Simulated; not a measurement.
# YCo5 (P6/mmm): equation of state

The task here is to estimate one member of a computed series from the others.

Method: DFT PBE, scalar-relativistic, plane waves, PAW.

These runs use a low cutoff (300 eV) and a coarse mesh on purpose, to show what cheap settings give: their numbers aren't properties of the material.

**The structure to begin with**

Symmetry: P6/mmm, No. 191, hexagonal system. The conventional cell has a = 4.924 Å, b = 4.924 Å, c = 4.025 Å, α = 90.00°, β = 90.00°, γ = 120.00°. Y (site symmetry 6/mmm) has 18 Co at 2.84 to 3.18 Å as nearest neighbours. Co (site symmetry -6m2) is surrounded by 6 Co at 2.46 Å. Around Co (site symmetry mmm) lie 8 Co at 2.46 Å.

Structure file:

```cif
data_structure
_symmetry_space_group_name_H-M 'P6/mmm'
_symmetry_Int_Tables_number 191
_cell_length_a 4.9241
_cell_length_b 4.9241
_cell_length_c 4.0251
_cell_angle_alpha 90.000
_cell_angle_beta 90.000
_cell_angle_gamma 120.000
_cell_volume 84.52
loop_
_atom_site_label
_atom_site_type_symbol
_atom_site_symmetry_multiplicity
_atom_site_Wyckoff_symbol
_atom_site_fract_x
_atom_site_fract_y
_atom_site_fract_z
_atom_site_occupancy
Y1 Y 1 a 0.00000 0.00000 0.00000 1
Co1 Co 2 c 0.33333 0.66667 0.00000 1
Co2 Co 3 g 0.50000 0.00000 0.50000 1
```

This cell comes from an earlier session at PBE: 14.087 Å³/atom at -0.03 GPa, on a 4×4×4 mesh.

Volume factors to run: 0.980, 1.020, 0.960, 1.040.

Set-up of the first run:

The input, input.yaml:

```yaml
crystal:
  lattice:
    - [4.8910451081, 0.0, 0.0]
    - [-2.445522554, 4.2357693147, 0.0]
    - [0.0, 0.0, 3.9981167482]
  atoms:
    - { symbol: "Y", position: [0.0, 0.0, 0.0] }
    - { symbol: Co, position: [0.3333333333, 0.6666666667, 0.0], spin: 1.71 }
    - { symbol: Co, position: [0.6666666667, 0.3333333333, 0.0], spin: 1.71 }
    - { symbol: Co, position: [0.5, 0.0, 0.5], spin: 1.79 }
    - { symbol: Co, position: [0.5, 0.5, 0.5], spin: 1.79 }
    - { symbol: Co, position: [0.0, 0.5, 0.5], spin: 1.79 }
basis:
  ecutwfc: 300
  ecutrho_ratio: 4
kpoints:
  mp_grid: { grid: [4, 4, 4] }
hamiltonian:
  xc: pbe
scf:
  occupations: { method: gaussian, width: 0.05 }
output:
  forces: true
  stress: true
  eigenvalues: true
  populations: true
magnetization:
  spin_polarized: true
relax:
  f_tol: 0.01
  max_steps: 40
  cell: { stress_tol: 0.1, fix: [volume] }
```

Run with:

```console
$ dft run input.yaml --threads 1 --pin off --max-ram 2560MiB --backend cpu --events-out ev --progress --plain --runs-dir out
```

Among the steps run: At 0.980 of the relaxed volume; Volume × 1.020; At 0.960 of the relaxed volume; Volume × 1.040.

One of the session's tables, all rows but one given; the rest of the session is left out.

```
volume (Å³/atom)  energy (meV/atom)  pressure (GPa)  moment of atom 4 (μB)
          13.523               4.13            5.43                   1.55
          13.805               0.00            2.55                   1.61
          14.087               8.11           -0.03                   1.63
          14.369                  ?               ?                      ?
          14.650              23.96           -5.37                   1.67
```

Estimate the missing values for volume (Å³/atom) = 14.369.

Worked estimate for «energy (meV/atom)». A straight line through the neighbours (14.087, 8.11) and (14.650, 23.96) gives 8.11 + (23.96 − 8.11) × (14.369 − 14.087) / (14.650 − 14.087) = 16.05; a parabola fitted to 3 rows on both sides gives 16.11.

As computed: energy (meV/atom): 15.64; pressure (GPa): -2.71; moment of atom 4 (μB): 1.65. In «energy (meV/atom)» the line misses by +0.41 and the parabola by +0.47.

volume (Å³/atom), energy (meV/atom) and a bar:
```
    13.52        4.1 #####
    13.81        0.0 
    14.09        8.1 ##########
    14.37       15.6 ####################
    14.65       24.0 ##############################
```

Limits of these values: Warnings in the runs' records: cutoff below recommended, stability check not made.

Cost: 5 of the runs behind this (inputs of 6 atoms) needed 14 to 58 s of wall time each (median 39 s), on one thread of Intel Xeon 6975P-C (Granite Rapids). The hosts were shared, and the program was a development build.
